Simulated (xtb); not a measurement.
**GaH2O2F (SMILES [OH][Ga]([OH])[F]) at GFN2-xTB**

Wanted: a geometry optimisation of GaH2O2F. 

The calculation is run with xtb 6.7.1 later snapshot.

### Step 1. The structure to begin with

GaH2O2F has 6 atoms, charge 0, and is taken as a singlet. SMILES: `[OH][Ga]([OH])[F]`. All atoms were displaced at random from a relaxed shape. The run starts from this shape.

Bond lengths: O1–Ga2 1.779 Å, Ga2–O3 1.687 Å, Ga2–F4 1.754 Å, O1–H5 0.983 Å, O3–H6 0.947 Å. Angles: O1–Ga2–O3 123.4°, O1–Ga2–F4 122.5°, O3–Ga2–F4 113.9°, Ga2–O1–H5 110.3°, Ga2–O3–H6 110.4°.

### Step 2. A geometry optimisation at GFN2-xTB

The input, input.inp:

```
$opt
   engine=rf
$end
```

The input, input.xyz:

```xyz
6
start
O     -0.28781000     1.40471000    -0.49506000
Ga    -0.02590000    -0.31210000    -0.10821000
O      0.74344000    -0.84162000     1.29683000
F     -0.68013000    -1.60887000    -1.09142000
H     -0.74935000     1.49241000    -1.35834000
H      1.12713000    -0.10890000     1.75886000
```

The run is started by

```bash
$ xtb input.xyz --gfn 2 -o normal --input input.inp -c 0 --parallel 1 | tee run.log
```

The log of the run:

```text
* xtb version 6.7.1
[...]
          :  # basis functions                  24          :
[...]
          :  # electrons                        24          :
[...]
          :  Hamiltonian                  GFN2-xTB          :
[...]
          :  net charge                          0          :
          :  unpaired electrons                  0          :
[...]
   *** convergence criteria satisfied after 11 iterations ***
[...]
   *** GEOMETRY OPTIMIZATION CONVERGED AFTER 8 ITERATIONS ***
[...]
   *** convergence criteria satisfied after 3 iterations ***
[...]
         ::                     SUMMARY                     ::
         :::::::::::::::::::::::::::::::::::::::::::::::::::::
         :: total energy             -15.197686577342 Eh    ::
         :: gradient norm              0.000232431280 Eh/a0 ::
         :: HOMO-LUMO gap              4.582059095999 eV    ::
         ::.................................................::
         :: SCC energy               -15.245949032119 Eh    ::
         :: -> isotropic ES            0.081003448473 Eh    ::
         :: -> anisotropic ES         -0.002895524252 Eh    ::
         :: -> anisotropic XC         -0.002136932375 Eh    ::
         :: -> dispersion             -0.002082101483 Eh    ::
         :: repulsion energy           0.048262454777 Eh    ::
         :: add. restraining           0.000000000000 Eh    ::
         :: total charge               0.000000000000 e     ::
         :::::::::::::::::::::::::::::::::::::::::::::::::::::
[...]
        12        2.0000           -0.4964806             -13.5099 (HOMO)
        13                         -0.3280930              -8.9279 (LUMO)
[...]
     #   Z          covCN         q      C6AA      α(0)
     1   8          1.563    -0.397    20.858     6.162
     2  31          2.235     0.265   212.035    32.655
     3   8          1.563    -0.371    20.355     6.087
     4   9          0.693    -0.211    11.361     3.980
     5   1          0.815     0.355     0.576     1.191
     6   1          0.823     0.360     0.563     1.177
[...]
     #   Z sym  total        # sym  WBO       # sym  WBO       # sym  WBO
 ---------------------------------------------------------------------------
     1   8      2.315 --     2      1.227     5      0.839     3      0.140
                             4      0.110
     2  31      3.681 --     3      1.264     1      1.227     4      1.129
     3   8      2.340 --     2      1.264     6      0.833     1      0.140
     4   9      1.339 --     2      1.129     1      0.110
     5   1      0.874 --     1      0.839
     6   1      0.870 --     3      0.833
 ---------------------------------------------------------------------------
[...]
molecular dipole:
                 x           y           z       tot (Debye)
 q only:        0.173       0.978       0.244
   full:        0.133       1.045       0.176       2.714
molecular quadrupole (traceless):
[...]
          | TOTAL ENERGY              -15.197686577342 Eh   |
          | GRADIENT NORM               0.000232431280 Eh/α |
          | HOMO-LUMO GAP               4.582059095999 eV   |
           -------------------------------------------------
[...]
```

Standard error:

```text
normal termination of xtb
```

Wall time 0.047 s (1 thread of Arm Neoverse V1, shared host).

The path in brief:

```csv
step,energy from the first frame kept (eV)
0,0.0000
1,-0.0523
2,-0.0815
3,-0.0863
4,-0.0872
5,-0.0874
6,-0.0876
7,-0.0876
```

After the run. Bond lengths: O1–Ga2 1.736 Å, Ga2–O3 1.727 Å, Ga2–F4 1.739 Å, O1–H5 0.958 Å, O3–H6 0.960 Å. Angles: O1–Ga2–O3 122.6°, O1–Ga2–F4 117.1°, O3–Ga2–F4 120.3°, Ga2–O1–H5 117.9°, Ga2–O3–H6 114.4°.

### Step 3. Summary of results

At GFN2-xTB:

| quantity | value |
| --- | --- |
| total energy at the end | -15.19769 Eh |
| dipole moment | 2.71 D |
| HOMO energy | -13.51 eV |
| LUMO energy | -8.93 eV |
| HOMO–LUMO gap | 4.58 eV |
| dispersion energy | -5.47 kJ/mol |
| mean polarisability (D4 model) | 51.3 bohr³ |

In words: At the final geometry: Bond lengths: O1–Ga2 1.736 Å, Ga2–O3 1.727 Å, Ga2–F4 1.739 Å, O1–H5 0.958 Å, O3–H6 0.960 Å. Angles: O1–Ga2–O3 122.6°, O1–Ga2–F4 117.1°, O3–Ga2–F4 120.3°, Ga2–O1–H5 117.9°, Ga2–O3–H6 114.4°. The optimisation took 8 steps and changed the energy by -0.088 eV. Mulliken charges run from -0.40 on O1 to +0.36 on H6.
